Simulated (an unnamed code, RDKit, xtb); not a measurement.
# C6H7ClO2: ranking a sample of isomers, part 2 of 2

A sample of isomers of C6H7ClO2 is drawn. Aim: find which of them has the lowest free energy at 298.15 K, then its properties. The sample is small against all isomers, and the most stable one of this formula need not be in it.

xtb, the unnamed code and PySCF; isolated molecules. Earlier steps stand in the parts before.

**9. The final energy**

Each finalist gets a single point at CCSD(T)/def2-SVP + MP2/def2-TZVPP - MP2/def2-SVP.

c337a, CCSD(T)/def2-SVP:

Input file input.yaml:

```yaml
crystal:
  periodic: [false, false, false]
  atoms:
    - {symbol: C, position_ang: [-2.443876, 0.848425, -0.252053]}
    - {symbol: C, position_ang: [-1.961221, -0.565849, -0.040321]}
    - {symbol: C, position_ang: [-0.611692, -0.645694, 0.691172]}
    - {symbol: C, position_ang: [-0.765749, -0.671006, 2.203646]}
    - {symbol: C, position_ang: [-1.611654, 0.405017, 2.788293]}
    - {symbol: C, position_ang: [-2.377004, 1.344002, 2.185890]}
    - {symbol: Cl, position_ang: [-1.492707, -2.303491, 2.704774]}
    - {symbol: O, position_ang: [-2.700462, 1.345185, -1.320306]}
    - {symbol: O, position_ang: [-2.599742, 1.655796, 0.873993]}
    - {symbol: H, position_ang: [-1.902079, -1.013973, -1.048386]}
    - {symbol: H, position_ang: [-2.714097, -1.143903, 0.540322]}
    - {symbol: H, position_ang: [0.036388, 0.216071, 0.417978]}
    - {symbol: H, position_ang: [-0.070270, -1.558926, 0.377383]}
    - {symbol: H, position_ang: [0.228274, -0.684550, 2.692579]}
    - {symbol: H, position_ang: [-1.643021, 0.437490, 3.888542]}
    - {symbol: H, position_ang: [-2.922214, 2.066281, 2.814527]}
basis:
  gaussian:
    orbitals: def2-SVP
correlation:
  method: ccsd_t
  frozen_orbitals: {O: 1, H: 0, C: 1, Cl: 5}
```

On the command line:

```sh
$ dft run input.yaml --threads 4 --pin off --max-ram 7830MiB --events-out events.jsonl --progress --plain --runs-dir runs
```

Log, cut to the lines that bear on the results:

```text
Warning: RAYON_NUM_THREADS=4 ignored (pool sized by the plan → 4); use --threads N
Functional definition: HF
  name "HF"
[...]
1659 factors; integrals over basis functions are off by at most 1.2e-3 eV
[...]
mean field -22859.04359331 eV, -840.0543576380 hartree, gradient 1.6e-6 eV, S^2 0.000000; 0 other end points of the search recorded, 0 dependent functions left out
13 core orbitals not correlated: weight in the atoms' cores, before any rotation towards them, 1.000 or more for the frozen orbitals, at most 0.000 for the correlated occupied ones
reference -22859.04359331 eV, -840.0543576380 hartree; 25, 25 occupied and 127, 127 virtual orbitals, 1659 factors
second order -35.29091961 eV of doubles, -0.00000000 eV of singles
cycle   1  -35.77669278 eV  change   -4.9e-1 eV  update   1.5e-1
[...]
cycle   9  -36.98048376 eV  change   -1.3e-5 eV  update   5.2e-5
perturbative correction -1.31891569 eV, -0.0484692577 hartree
Total energy: -22897.34299277 eV, -841.4618346078 hartree
```

Wall time 71 s (4 threads of Arm Neoverse V1, shared host); peak memory 2 GiB.

**10. c337a at MP2/def2-TZVPP**

input.yaml, as its differences from that of step 9:

```diff
@@ -21,5 +21,5 @@
   gaussian:
-    orbitals: def2-SVP
+    orbitals: def2-TZVPP
 correlation:
-  method: ccsd_t
+  method: mp2
   frozen_orbitals: {O: 1, H: 0, C: 1, Cl: 5}
```

On the command line:

```sh
$ dft run input.yaml --threads 4 --pin off --max-ram 7830MiB --events-out events.jsonl --progress --plain --runs-dir runs
```

Log:

```text
Warning: RAYON_NUM_THREADS=4 ignored (pool sized by the plan → 4); use --threads N
[... 2 set-up lines as earlier in the session ...]
  exchange = exact_x
  correlation = 0
2375 factors; integrals over basis functions are off by at most 1.2e-3 eV
mean field evaluation 1: about -22868.6364 eV, gradient 4.9e1 eV
mean field evaluation 2: about -22869.1524 eV, gradient 5.0e1 eV
mean field evaluation 4: about -22875.0218 eV, gradient 7.3e0 eV
mean field evaluation 8: about -22875.1892 eV, gradient 6.3e-1 eV
mean field evaluation 16: about -22875.1920 eV, gradient 4.7e-6 eV
mean field -22875.19202455 eV, -840.6478015401 hartree, gradient 4.7e-6 eV, S^2 0.000000; 0 other end points of the search recorded, 0 dependent functions left out
13 core orbitals not correlated: weight in the atoms' cores, before any rotation towards them, 1.000 or more for the frozen orbitals, at most 0.000 for the correlated occupied ones
reference -22875.19202455 eV, -840.6478015401 hartree; 25, 25 occupied and 350, 350 virtual orbitals, 2375 factors
second order -44.13754116 eV of doubles, -0.00000000 eV of singles
Total energy: -22919.32956570 eV, -842.2698262600 hartree
```

Wall time 15 s (4 threads of Arm Neoverse V1, shared host); peak memory 1.8 GiB.

**11. c789d at CCSD(T)/def2-SVP**

Input file input.yaml:

```yaml
crystal:
  periodic: [false, false, false]
  atoms:
    - {symbol: C, position_ang: [0.770639, 2.350283, -2.154810]}
    - {symbol: C, position_ang: [0.648524, 1.277514, -0.007101]}
    - {symbol: C, position_ang: [-0.647121, 1.451271, 0.338248]}
    - {symbol: C, position_ang: [-0.903446, 0.785996, 1.667872]}
    - {symbol: C, position_ang: [0.510289, 0.531773, 2.237579]}
    - {symbol: C, position_ang: [1.433629, 0.486508, 1.007541]}
    - {symbol: Cl, position_ang: [0.996623, 1.921018, 3.311268]}
    - {symbol: O, position_ang: [-0.381515, 2.698325, -2.230761]}
    - {symbol: O, position_ang: [1.352489, 1.663021, -1.130255]}
    - {symbol: H, position_ang: [1.562876, 2.536405, -2.922302]}
    - {symbol: H, position_ang: [-1.405120, 1.961383, -0.263677]}
    - {symbol: H, position_ang: [-1.520741, 1.389560, 2.363151]}
    - {symbol: H, position_ang: [-1.436088, -0.184969, 1.531059]}
    - {symbol: H, position_ang: [0.577413, -0.367712, 2.875667]}
    - {symbol: H, position_ang: [1.574326, -0.562800, 0.659465]}
    - {symbol: H, position_ang: [2.439491, 0.903507, 1.210474]}
basis:
  gaussian: {orbitals: def2-SVP}
correlation: {method: ccsd_t, frozen_orbitals: {O: 1, H: 0, C: 1, Cl: 5}}
```

On the command line:

```sh
$ dft run input.yaml --threads 4 --pin off --max-ram 7830MiB --events-out events.jsonl --progress --plain --runs-dir runs
```

Log, cut to the lines that bear on the results:

```text
Warning: RAYON_NUM_THREADS=4 ignored (pool sized by the plan → 4); use --threads N
[... 2 set-up lines as earlier in the session ...]
[...]
1662 factors; integrals over basis functions are off by at most 1.2e-3 eV
[...]
mean field -22859.02842837 eV, -840.0538003366 hartree, gradient 1.4e-6 eV, S^2 0.000000; 0 other end points of the search recorded, 0 dependent functions left out
13 core orbitals not correlated: weight in the atoms' cores, before any rotation towards them, 1.000 or more for the frozen orbitals, at most 0.000 for the correlated occupied ones
reference -22859.02842837 eV, -840.0538003366 hartree; 25, 25 occupied and 127, 127 virtual orbitals, 1662 factors
second order -35.32171146 eV of doubles, -0.00000000 eV of singles
cycle   1  -35.79733313 eV  change   -4.8e-1 eV  update   1.5e-1
[...]
cycle   9  -36.99666346 eV  change   -2.7e-5 eV  update   4.7e-5
perturbative correction -1.31078509 eV, -0.0481704636 hartree
Total energy: -22897.33587692 eV, -841.4615731053 hartree
```

Run time: 71 s. Hardware: 4 threads of Arm Neoverse V1, shared host; peak memory 2 GiB.

For c748a, c993a the log finds that unrestricted Hartree-Fock orbitals lie lower, a sign to watch the closed-shell reference there.

**12. Putting it together**

Energies in kcal/mol from c789d; G adds the thermal terms to the CCSD(T)/def2-SVP + MP2/def2-TZVPP - MP2/def2-SVP energy. The columns left of the relaxed level are at the tight-binding geometries.

```
label                       SMILES     spin  GFN2-xTB  HF/STO-3G  r2SCAN-D4/def2-SVP  PBE-D3(BJ)/def2-SVP  HF/def2-SVP  MP2/def2-SVP  CCSD(T)/def2-SVP + MP2/def2-TZVPP - MP2/def2-SVP    G  share at equilibrium     T1
c789d         O=COC1=CC[C@H](Cl)C1  singlet       0.0        0.0                 0.0                  0.0          0.0           0.0                                               0.0  0.0                83.3 %  0.013
c337a         O=C1CC[C@H](Cl)C=CO1  singlet       0.6        1.5                -3.5                 -2.9         -0.3           0.4                                              -0.2  1.0                16.7 %  0.014
c993a  CC1=C[C@@H](C(=O)O)[C@H]1Cl  singlet      16.6       26.7                 7.4                  7.1          7.6           5.5                                               6.7  4.9               < 0.1 %  0.013
c748a           O=C(O)C(Cl)=C1CCC1  singlet       6.2       20.7                 4.6                  4.2          7.8           7.1                                               7.5  6.6               < 0.1 %  0.015
```

Lowest found: c789d, `O=COC1=CC[C@H](Cl)C1`, a singlet. Bond lengths: C2–C3 1.352 Å, C3–C4 1.509 Å, C4–C5 1.545 Å, C2–C6 1.507 Å, C5–C6 1.539 Å, C5–Cl7 1.822 Å, C1–O8 1.206 Å, C1–O9 1.364 Å, C2–O9 1.380 Å, C1–H10 1.119 Å, C3–H11 1.094 Å, C4–H12 1.108 Å, C4–H13 1.116 Å, C5–H14 1.105 Å, C6–H15 1.114 Å, C6–H16 1.108 Å. Some angles: C2–C3–C4 109.3°, C3–C2–C6 113.2°, C3–C2–O9 131.3°, C6–C2–O9 115.4°, C3–C4–C5 104.0°, C4–C5–C6 105.0°, C4–C5–Cl7 109.6°, C6–C5–Cl7 109.5°, C2–C6–C5 102.1°, O8–C1–O9 126.9°.

```xyz
16

C     0.7706    2.3503   -2.1548
C     0.6485    1.2775   -0.0071
C    -0.6471    1.4513    0.3382
C    -0.9034    0.7860    1.6679
C     0.5103    0.5318    2.2376
C     1.4336    0.4865    1.0075
Cl    0.9966    1.9210    3.3113
O    -0.3815    2.6983   -2.2308
O     1.3525    1.6630   -1.1303
H     1.5629    2.5364   -2.9223
H    -1.4051    1.9614   -0.2637
H    -1.5207    1.3896    2.3632
H    -1.4361   -0.1850    1.5311
H     0.5774   -0.3677    2.8757
H     1.5743   -0.5628    0.6595
H     2.4395    0.9035    1.2105
```

**13. Summary of results**

This closing draws on all 2 parts.

| quantity | value |
| --- | --- |
| lowest structure found | O=COC1=CC[C@H](Cl)C1, singlet |
| next finalist | O=C1CC[C@H](Cl)C=CO1, singlet, 1.0 kcal/mol higher in G |
| share at equilibrium, among the finalists | 83.3 % |
| funnel | 33 starts, 31 minima at GFN2-xTB, 18 screening runs, 6 relaxed, 4 ranked |

In words: The search ends on `O=COC1=CC[C@H](Cl)C1`. Its margin of 1.0 kcal/mol is inside the likely error of CCSD(T)/def2-SVP + MP2/def2-TZVPP - MP2/def2-SVP with harmonic terms (about 1.5 kcal/mol), so the order of the first two is not settled. The thermal terms turn the order: in electronic energy alone `O=C1CC[C@H](Cl)C=CO1` is lowest. They come from GFN2-xTB, so the order rests on a rough term. With modes this soft, harmonic terms can't settle so small a difference. GFN2-xTB, HF/STO-3G and MP2/def2-SVP already put its bonding pattern lowest among the structures in one piece; r2SCAN-D4/def2-SVP, PBE-D3(BJ)/def2-SVP and HF/def2-SVP favour the singlet O=C1CC[C@H](Cl)C=CO1. 7 minima inside the window were never screened. The search is not exhaustive (a finite list of starts, one conformer a finalist), so a lower isomer can't be ruled out. Only 14 drawn patterns were tried, so whole families of isomers are missing, and the result ranks this sample alone.
